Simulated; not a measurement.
# CH₅AlF₂: a reaction over two bond lengths

Aim: map the energy of the system CH₃AlF₂ + H₂ over two coordinates, and find its wells, ridges and stiffness.

Computed with an electronic-structure code. Level: RKS r2SCAN-D4/def2-SVP.

## Step 1: Reference run: CH5AlF2, relaxed

The input, input.yaml:

```yaml
crystal:
  periodic: [false, false, false]
  atoms:
    - { symbol: Al, position_ang: [-0.814234, -0.044657, -0.938481] }
    - { symbol: C, position_ang: [0.927942, 0.231224, 0.513366] }
    - { symbol: F, position_ang: [-0.645474, -1.261129, -2.065017] }
    - { symbol: F, position_ang: [-1.750027, 1.303524, -1.228554] }
    - { symbol: H, position_ang: [-0.326882, -0.37021, 0.711468] }
    - { symbol: H, position_ang: [-1.20307, -0.801539, 0.872004] }
    - { symbol: H, position_ang: [0.712897, 0.877992, 1.390044] }
    - { symbol: H, position_ang: [1.686963, 0.777422, -0.09629] }
    - { symbol: H, position_ang: [1.411885, -0.712627, 0.84136] }
basis:
  gaussian: { orbitals: def2-SVP }
hamiltonian:
  xc: r2scan
  dispersion: d4
output:
  forces: true
relax:
  f_tol: 0.02
  max_steps: 120
  constraints:
    - { distance: [0, 5] }
    - { distance: [1, 4] }
    - { distance: [0, 1] }
    - { distance: [4, 5] }
  escape_saddle: false
```

Launch:

```console
$ dft run input.yaml --threads 1 --pin off --max-ram 2560MiB --backend cpu --events-out ev --progress --plain --runs-dir out
```

Output (excerpt; [...] marks lines left out):

```text
Warning: RAYON_NUM_THREADS=1 ignored (pool sized by the plan → 1); use --threads N
[...]
Functional definition: r2SCAN
[...]
937 factors; their error is unknown
[...]
mean field -13140.12387445 eV, -482.8906456901 hartree, gradient 1.9e-5 eV, S^2 0.000000; 0 other end points of the search recorded, 0 dependent functions left out
[...]
reference -13140.12388648 eV, -482.8906461324 hartree; 21, 21 occupied and 64, 64 virtual orbitals, 937 factors
relax step   1: F+E_penalty+E_count = -13140.15664041 eV  Δ(F+E_penalty+E_count) = +0.000e0 eV  max|allowed force component| = 3.421e-1 eV/Å  Δτ_max = 0.0000 Å  (27 SCF iters, accepted)
[...]
relax step   3: F+E_penalty+E_count = -13140.16639298 eV  Δ(F+E_penalty+E_count) = -1.904e-3 eV  max|allowed force component| = 3.479e-2 eV/Å  Δτ_max = 0.0093 Å  (29 SCF iters, accepted)
[...]
relax step   4: F+E_penalty+E_count = -13140.16686052 eV  Δ(F+E_penalty+E_count) = -4.675e-4 eV  max|allowed force component| = 1.300e-2 eV/Å  Δτ_max = 0.0103 Å  (29 SCF iters, accepted)
  distance Al 0 - H 5 held at 2.000480 Å   reaction = +1.1403e0 eV/Å
  distance C 1 - H 4 held at 1.405543 Å   reaction = -1.8849e0 eV/Å
  distance Al 0 - C 1 held at 2.284545 Å   reaction = +1.8970e0 eV/Å
  distance H 4 - H 5 held at 0.989708 Å   reaction = -8.8368e-1 eV/Å
937 factors; their error is unknown
mean field -13140.13402372 eV, -482.8910186691 hartree, gradient 2.8e-5 eV, S^2 0.000000; 1 other end points of the search recorded, 0 dependent functions left out
[...]
reference -13140.13403579 eV, -482.8910191125 hartree; 21, 21 occupied and 64, 64 virtual orbitals, 937 factors
Total energy: -13140.16687258 eV, -482.8922258424 hartree
Atom 0 at    -0.818161    -0.045406    -0.937424 Å, force     1.232175    -0.204703     2.241220 eV/Å
Atom 1 at     0.924542     0.230498     0.513786 Å, force     0.237668     0.576313    -1.448069 eV/Å
Atom 2 at    -0.635447    -1.247991    -2.055646 Å, force    -0.001387    -0.008594    -0.008843 eV/Å
Atom 3 at    -1.736430     1.298860    -1.219721 Å, force    -0.009173     0.008677    -0.002965 eV/Å
Atom 4 at    -0.330872    -0.372690     0.702602 Å, force    -0.908612    -0.419682     0.089038 eV/Å
Atom 5 at    -1.204198    -0.806462     0.871909 Å, force    -0.559889     0.045311    -0.876881 eV/Å
Atom 6 at     0.719846     0.878993     1.381379 Å, force     0.006955     0.001162     0.004810 eV/Å
Atom 7 at     1.671876     0.765956    -0.104550 Å, force    -0.003725    -0.000378    -0.003889 eV/Å
Atom 8 at     1.408844    -0.701757     0.847565 Å, force     0.005988     0.001894     0.005578 eV/Å
Dipole moment:     0.302748     0.045097     0.262616 e Å
```

It took 23 s on 1 thread of Arm Neoverse V1, shared host; peak memory 0.14 GiB.

Relaxation path:

```
step  energy from step 1 (eV)  largest force component (eV/Å)
   1                   0.0000                          0.3421
   2                  -0.0078                          0.1959
   3                  -0.0098                          0.0348
   4                  -0.0102                          0.0130
```

Distances of close pairs at the start and the end, largest changes first:

```
  bond  before (Å)  after (Å)  change (Å)
Al1–F4       1.667      1.652      -0.014
Al1–F3       1.667      1.652      -0.014
Al1–H5       1.751      1.742      -0.009
 C2–H8       1.116      1.108      -0.008
 C2–H7       1.110      1.102      -0.008
 C2–H9       1.110      1.102      -0.008
Al1–C2       2.285      2.285      +0.000
```

## Step 2: Plan of the scan

The axes are (1) distance C2–H5 (bond that forms): 9 values from 0.963 to 2.463 Å; (2) distance H5–H6 (bond that breaks): 9 values from 0.666 to 2.466 Å.

Relaxed at each point: all other coordinates. Energies count from a guessed transition structure relaxed with its forming and breaking bonds held. Points are written as (first, second).

Below, 3 of the grid's runs; all are launched alike.

## Step 3: Point (2.010 Å, 1.423 Å)

The input, input.yaml:

```yaml
crystal:
  periodic: [false, false, false]
  atoms:
    - { symbol: Al, position_ang: [-0.551799, -0.004757, -0.709298] }
    - { symbol: C, position_ang: [1.049635, 0.32902, 0.380632] }
    - { symbol: F, position_ang: [-0.512713, -1.207914, -1.858226] }
    - { symbol: F, position_ang: [-1.58157, 1.259047, -1.043241] }
    - { symbol: H, position_ang: [-0.624023, -0.5991, 0.995094] }
    - { symbol: H, position_ang: [-1.921093, -1.030398, 0.599469] }
    - { symbol: H, position_ang: [0.873689, 0.985648, 1.24701] }
    - { symbol: H, position_ang: [1.713165, 0.854433, -0.339171] }
    - { symbol: H, position_ang: [1.554705, -0.58598, 0.727628] }
basis:
  gaussian: { orbitals: def2-SVP }
hamiltonian:
  xc: r2scan
  dispersion: d4
output:
  forces: true
relax:
  f_tol: 0.02
  max_steps: 50
  escape_saddle: false
  constraints: [{ distance: [1, 4] }, { distance: [4, 5] }]
scf:
  lower_state_search: "off"
```

Launch:

```console
$ dft run input.yaml --threads 1 --pin off --max-ram 2560MiB --backend cpu --events-out ev --progress --plain --runs-dir out
```

Output (excerpt; [...] marks lines left out):

```text
Warning: RAYON_NUM_THREADS=1 ignored (pool sized by the plan → 1); use --threads N
[...]
[... 1 set-up line as earlier in the session ...]
[...]
937 factors; their error is unknown
[...]
mean field -13139.68420141 eV, -482.8744880039 hartree, gradient 1.1e-6 eV, S^2 0.000000; 0 other end points of the search recorded, 0 dependent functions left out
[...]
reference -13139.68421346 eV, -482.8744884468 hartree; 21, 21 occupied and 64, 64 virtual orbitals, 937 factors
relax step   1: F+E_penalty+E_count = -13139.71788594 eV  Δ(F+E_penalty+E_count) = +0.000e0 eV  max|allowed force component| = 5.378e-1 eV/Å  Δτ_max = 0.0000 Å  (18 SCF iters, accepted)
[...]
relax step   7: F+E_penalty+E_count = -13139.84046057 eV  Δ(F+E_penalty+E_count) = +1.928e-4 eV  max|allowed force component| = 4.856e-2 eV/Å  Δτ_max = 0.0169 Å  (21 SCF iters, rejected (line search))
[...]
Atom 0 at    -0.676806    -0.088066    -0.621119 Å, force     0.011181     0.005868    -0.003049 eV/Å
Atom 1 at     1.026746     0.289143     0.471310 Å, force    -0.853700    -0.462566     0.280525 eV/Å
Atom 2 at    -0.370180    -1.191805    -1.829419 Å, force    -0.002953    -0.005793    -0.002433 eV/Å
Atom 3 at    -1.463150     1.330852    -0.996063 Å, force    -0.006515     0.002431     0.000257 eV/Å
Atom 4 at    -0.675060    -0.629278     1.019454 Å, force    -1.158966    -0.107561    -1.194016 eV/Å
Atom 5 at    -1.928075    -0.982249     0.444742 Å, force     2.009542     0.566215     0.921175 eV/Å
Atom 6 at     1.003813     1.055835     1.255584 Å, force     0.001018     0.000861    -0.000998 eV/Å
Atom 7 at     1.386770     0.757029    -0.472228 Å, force    -0.000694    -0.000171    -0.000413 eV/Å
Atom 8 at     1.695938    -0.541463     0.727637 Å, force     0.001087     0.000716    -0.001049 eV/Å
Dipole moment:     0.321032    -0.060018     0.602737 e Å
Checks for a lower state left out: stability, starts, cluster_reference, orbital_swaps, neighbouring_geometries, increment
```

Run time: 25 s. Hardware: 1 thread of Arm Neoverse V1, shared host; peak memory 0.12 GiB.

Along the way:

```
step  energy from step 1 (eV)  largest force component (eV/Å)
   1                   0.0000                          0.5378
   2                  -0.0620                          0.4840
   3                  -0.0826                          0.7949
   4                  -0.1123                          0.2498
   5                  -0.1197                          0.2648
   6                  -0.1228                          0.0627
   7                  -0.1226                          0.0486
   8                  -0.1235                          0.0112
```

Distances of close pairs at the start and the end, largest changes first:

```
  bond  before (Å)  after (Å)  change (Å)
Al1–H6       2.154      1.871      -0.283
Al1–C2       1.966      2.059      +0.093
Al1–H5       1.806      1.728      -0.079
 C2–H7       1.101      1.097      -0.004
 C2–H9       1.101      1.097      -0.004
 C2–H8       1.111      1.113      +0.002
Al1–F4       1.664      1.665      +0.001
Al1–F3       1.664      1.665      +0.001
```

On the map this point reads 31 kJ/mol.

## Step 4: The run at (1.074 Å, 2.466 Å)

The input, input.yaml:

```yaml
crystal:
  periodic: [false, false, false]
  atoms:
    - { symbol: Al, position_ang: [-1.087473, -0.247634, -0.782179] }
    - { symbol: C, position_ang: [0.944086, 0.214734, 0.672846] }
    - { symbol: F, position_ang: [-0.213218, -1.322778, -1.703321] }
    - { symbol: F, position_ang: [-1.249409, 1.297219, -1.391134] }
    - { symbol: H, position_ang: [0.139855, -0.351877, 1.103706] }
    - { symbol: H, position_ang: [-2.159462, -0.783601, 0.324018] }
    - { symbol: H, position_ang: [1.285386, 0.754169, 1.566104] }
    - { symbol: H, position_ang: [0.670505, 0.959338, -0.095484] }
    - { symbol: H, position_ang: [1.669727, -0.519571, 0.305341] }
basis:
  gaussian: { orbitals: def2-SVP }
hamiltonian:
  xc: r2scan
  dispersion: d4
output:
  forces: true
relax:
  f_tol: 0.02
  max_steps: 50
  escape_saddle: false
  constraints: [{ distance: [1, 4] }, { distance: [4, 5] }]
scf:
  lower_state_search: "off"
```

Launch:

```console
$ dft run input.yaml --threads 1 --pin off --max-ram 2560MiB --backend cpu --events-out ev --progress --plain --runs-dir out
```

Output (excerpt; [...] marks lines left out):

```text
Warning: RAYON_NUM_THREADS=1 ignored (pool sized by the plan → 1); use --threads N
[...]
[... 1 set-up line as earlier in the session ...]
[...]
937 factors; their error is unknown
[...]
mean field -13142.16992197 eV, -482.9658365495 hartree, gradient 8.8e-6 eV, S^2 0.000000; 0 other end points of the search recorded, 0 dependent functions left out
[...]
reference -13142.16993421 eV, -482.9658369996 hartree; 21, 21 occupied and 64, 64 virtual orbitals, 937 factors
relax step   1: F+E_penalty+E_count = -13142.20024113 eV  Δ(F+E_penalty+E_count) = +0.000e0 eV  max|allowed force component| = 7.268e-1 eV/Å  Δτ_max = 0.0000 Å  (14 SCF iters, accepted)
[...]
relax step   6: F+E_penalty+E_count = -13142.27671497 eV  Δ(F+E_penalty+E_count) = -2.426e-4 eV  max|allowed force component| = 2.672e-2 eV/Å  Δτ_max = 0.0133 Å  (20 SCF iters, accepted)
[...]
Atom 0 at    -1.117746    -0.255108    -0.789487 Å, force    -0.008282     0.006577     0.006402 eV/Å
Atom 1 at     0.927569     0.195943     0.702296 Å, force     0.786993     0.609251    -0.405055 eV/Å
Atom 2 at    -0.204678    -1.360887    -1.632501 Å, force     0.006180    -0.002440    -0.006665 eV/Å
Atom 3 at    -1.202922     1.286460    -1.424203 Å, force     0.002094    -0.005396    -0.000644 eV/Å
Atom 4 at     0.141701    -0.417007     1.102521 Å, force    -0.751360    -0.606027     0.413056 eV/Å
Atom 5 at    -2.161345    -0.726713     0.277162 Å, force    -0.031770    -0.002892    -0.011126 eV/Å
Atom 6 at     1.357133     0.744089     1.551223 Å, force    -0.001800    -0.000181     0.000412 eV/Å
Atom 7 at     0.576500     0.966687    -0.006804 Å, force    -0.000816     0.001206     0.002332 eV/Å
Atom 8 at     1.683786    -0.433465     0.219691 Å, force    -0.001241    -0.000098     0.001287 eV/Å
Dipole moment:     0.227973     0.026094     0.490919 e Å
Checks for a lower state left out: stability, starts, cluster_reference, orbital_swaps, neighbouring_geometries, increment
```

It took 21 s on 1 thread of Arm Neoverse V1, shared host; peak memory 0.12 GiB.

That is −204 kJ/mol from the zero.

(Continued in part 2 of 2.)
